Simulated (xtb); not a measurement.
**GFN2-xTB run of C2H8BGa (SMILES C[B](C)[GaH2])**

What is the energy change on altering one bond length of C2H8BGa at GFN2-xTB? 

The results are computed with xtb 6.7.1.

10 further runs of the same task are left out: 10 set aside as unsound or not needed.

### 1 The structure to begin with

C2H8BGa: 12 atoms, total charge 0, spin state singlet. SMILES: `C[B](C)[GaH2]`. The shape comes from GFN2-xTB, which is rough for such elements, and wasn't checked as a minimum.

Bond lengths: C1–B2 1.566 Å, B2–C3 1.567 Å, B2–Ga4 2.118 Å, C1–H5 1.093 Å, C1–H6 1.095 Å, C1–H7 1.089 Å, C3–H8 1.094 Å, C3–H9 1.095 Å, C3–H10 1.089 Å, Ga4–H11 1.618 Å, Ga4–H12 1.618 Å. Some angles: C1–B2–C3 123.0°, C1–B2–Ga4 118.7°, C3–B2–Ga4 118.3°, B2–C1–H5 112.5°, B2–C1–H6 107.3°, B2–C1–H7 115.7°, B2–C3–H8 112.2°, B2–C3–H9 107.6°, B2–C3–H10 115.8°, B2–Ga4–H11 126.7°.

### 2 Energy and gradient at GFN2-xTB

coord

```
$coord angs
    -0.0585700     1.4293800    -0.7660700  C
     0.0553400     0.0861000     0.0312300  B
     0.9159000    -0.0638600     1.3316400  C
    -1.0069200    -1.6068700    -0.6707700  Ga
    -0.1648400     1.2693100    -1.8425400  H
    -0.9866100     1.9179400    -0.4507900  H
     0.7444200     2.1462900    -0.6000900  H
     0.4465800    -0.7275700     2.0633200  H
     1.8524500    -0.5582700     1.0529700  H
     1.1861600     0.8660800     1.8306600  H
    -1.7603200    -1.7542600    -2.0951700  H
    -1.2235900    -3.0042700     0.1156200  H
$end
```

Command:

```bash
$ xtb coord --gfn 2 --grad --json > xtb.out 2> xtb.err
```

Log:

```text
* xtb version 6.7.1
[...]
          :  # basis functions                  30          :
[...]
          :  # electrons                        22          :
[...]
          :  Hamiltonian                  GFN2-xTB          :
[...]
          :  net charge                          0          :
          :  unpaired electrons                  0          :
[...]
   *** convergence criteria satisfied after 13 iterations ***
[...]
         ::                     SUMMARY                     ::
         :::::::::::::::::::::::::::::::::::::::::::::::::::::
         :: total energy             -10.717452590049 Eh    ::
         :: gradient norm              0.000523496962 Eh/a0 ::
         :: HOMO-LUMO gap              2.535414902736 eV    ::
         ::.................................................::
         :: SCC energy               -10.850759218645 Eh    ::
         :: -> isotropic ES            0.033037760678 Eh    ::
         :: -> anisotropic ES          0.004485405523 Eh    ::
         :: -> anisotropic XC          0.003442056821 Eh    ::
         :: -> dispersion             -0.005784257787 Eh    ::
         :: repulsion energy           0.133306628596 Eh    ::
         :: add. restraining           0.000000000000 Eh    ::
         :: total charge              -0.000000000000 e     ::
         :::::::::::::::::::::::::::::::::::::::::::::::::::::
[...]
        11        2.0000           -0.3649033              -9.9295 (HOMO)
        12                         -0.2717286              -7.3941 (LUMO)
[...]
     #   Z          covCN         q      C6AA      α(0)
     1   6 C        3.675    -0.189    24.473     7.089
     2   5 B        2.705     0.230    17.996     7.116
     3   6 C        3.675    -0.189    24.473     7.089
     4  31 Ga       2.668     0.119   215.729    32.938
     5   1 H        0.924     0.058     2.226     2.333
     6   1 H        0.924     0.067     2.119     2.276
     7   1 H        0.925     0.044     2.390     2.418
     8   1 H        0.924     0.059     2.212     2.326
     9   1 H        0.924     0.067     2.121     2.278
    10   1 H        0.925     0.044     2.402     2.424
    11   1 H        0.880    -0.154     7.953     4.415
    12   1 H        0.881    -0.155     7.968     4.419
[...]
molecular dipole:
                 x           y           z       tot (Debye)
 q only:        0.665       1.062       0.444
   full:        0.812       1.296       0.544       4.126
molecular quadrupole (traceless):
[...]
          | TOTAL ENERGY              -10.717452590049 Eh   |
          | GRADIENT NORM               0.000523496962 Eh/α |
          | HOMO-LUMO GAP               2.535414902736 eV   |
           -------------------------------------------------
[...]
```

Standard error:

```text
normal termination of xtb
```

Run time: 0.025 s. Hardware: 1 thread of Intel Xeon 6975P-C (Granite Rapids), shared host.

### 3 The distorted shape, same level

mol.xyz

```xyz
12

C     -0.80784100     1.82492400    -0.54312500
B     -0.69393100     0.48164400     0.25417500
C      0.16662900     0.33168400     1.55458500
Ga    -1.75619100    -1.21132600    -0.44782500
H     -0.91411100     1.66485400    -1.61959500
H     -1.73588100     2.31348400    -0.22784500
H     -0.00485100     2.54183400    -0.37714500
H     -0.30269100    -0.33202600     2.28626500
H      1.85245000    -0.55827000     1.05297000
H      0.43688900     1.26162400     2.05360500
H     -2.50959100    -1.35871600    -1.87222500
H     -1.97286100    -2.60872600     0.33856500
```

Command:

```bash
$ xtb --gfn2 --chrg 0 --grad -- mol.xyz > mol.out 2> xtb.err
```

Log:

```text
* xtb version 6.7.1
[...]
          :  # basis functions                  30          :
[...]
          :  # electrons                        22          :
[...]
          :  Hamiltonian                  GFN2-xTB          :
[...]
          :  net charge                          0          :
          :  unpaired electrons                  0          :
[...]
   *** convergence criteria satisfied after 14 iterations ***
[...]
         ::                     SUMMARY                     ::
         :::::::::::::::::::::::::::::::::::::::::::::::::::::
         :: total energy             -10.608330407526 Eh    ::
         :: gradient norm              0.072997635608 Eh/a0 ::
         :: HOMO-LUMO gap              1.130935016033 eV    ::
         ::.................................................::
         :: SCC energy               -10.725112514824 Eh    ::
         :: -> isotropic ES            0.031510501085 Eh    ::
         :: -> anisotropic ES          0.004283061034 Eh    ::
         :: -> anisotropic XC          0.005556668339 Eh    ::
         :: -> dispersion             -0.006290334052 Eh    ::
         :: repulsion energy           0.116782107297 Eh    ::
         :: add. restraining           0.000000000000 Eh    ::
         :: total charge              -0.000000000000 e     ::
         :::::::::::::::::::::::::::::::::::::::::::::::::::::
[...]
        11        2.0000           -0.3653888              -9.9427 (HOMO)
        12                         -0.3238277              -8.8118 (LUMO)
[...]
     #   Z          covCN         q      C6AA      α(0)
     1   6 C        3.675    -0.187    24.439     7.084
     2   5 B        2.705     0.220    18.144     7.145
     3   6 C        2.751    -0.106    30.662     9.067
     4  31 Ga       2.668     0.108   215.992    32.958
     5   1 H        0.924     0.063     2.167     2.302
     6   1 H        0.924     0.065     2.137     2.286
     7   1 H        0.925     0.044     2.395     2.420
     8   1 H        0.924     0.068     2.109     2.271
     9   1 H        0.000    -0.025     8.810     5.427
    10   1 H        0.925     0.054     2.274     2.358
    11   1 H        0.880    -0.148     7.603     4.316
    12   1 H        0.881    -0.155     7.988     4.424
[...]
molecular dipole:
                 x           y           z       tot (Debye)
 q only:        0.478       1.191       0.517
   full:        0.641       1.428       0.648       4.307
molecular quadrupole (traceless):
[...]
          | TOTAL ENERGY              -10.608330407526 Eh   |
          | GRADIENT NORM               0.072997635608 Eh/α |
          | HOMO-LUMO GAP               1.130935016033 eV   |
           -------------------------------------------------
[...]
```

Standard error:

```text
normal termination of xtb
```

It took 0.025 s on 1 thread of Intel Xeon 6975P-C (Granite Rapids), shared host.

### 4 Summary of results

Level: GFN2-xTB.

```
                                                         quantity          value
                                        first shape: total energy   -10.71745 Eh
                                       first shape: dipole moment         4.13 D
                                         first shape: HOMO energy       -9.93 eV
                                         first shape: LUMO energy       -7.39 eV
                                       first shape: HOMO–LUMO gap        2.54 eV
                                   first shape: dispersion energy  -15.19 kJ/mol
                            first shape: largest force on an atom     0.014 eV/Å
                      first shape: mean polarisability (D4 model)     77.1 bohr³
                                    distorted shape: total energy   -10.60833 Eh
                                   distorted shape: dipole moment         4.31 D
                                     distorted shape: HOMO energy       -9.94 eV
                                     distorted shape: LUMO energy       -8.81 eV
                                   distorted shape: HOMO–LUMO gap        1.13 eV
                               distorted shape: dispersion energy  -16.52 kJ/mol
                        distorted shape: largest force on an atom     3.303 eV/Å
                  distorted shape: mean polarisability (D4 model)     82.1 bohr³
energy change with the C3–H9 bond stretched from 1.095 to 1.971 Å       2.969 eV
```

With the C3–H9 bond stretched from 1.095 to 1.971 Å the energy rises by 2.97 eV (287 kJ/mol). Mulliken charges (distorted shape) run from -0.19 on C1 to +0.22 on B2.
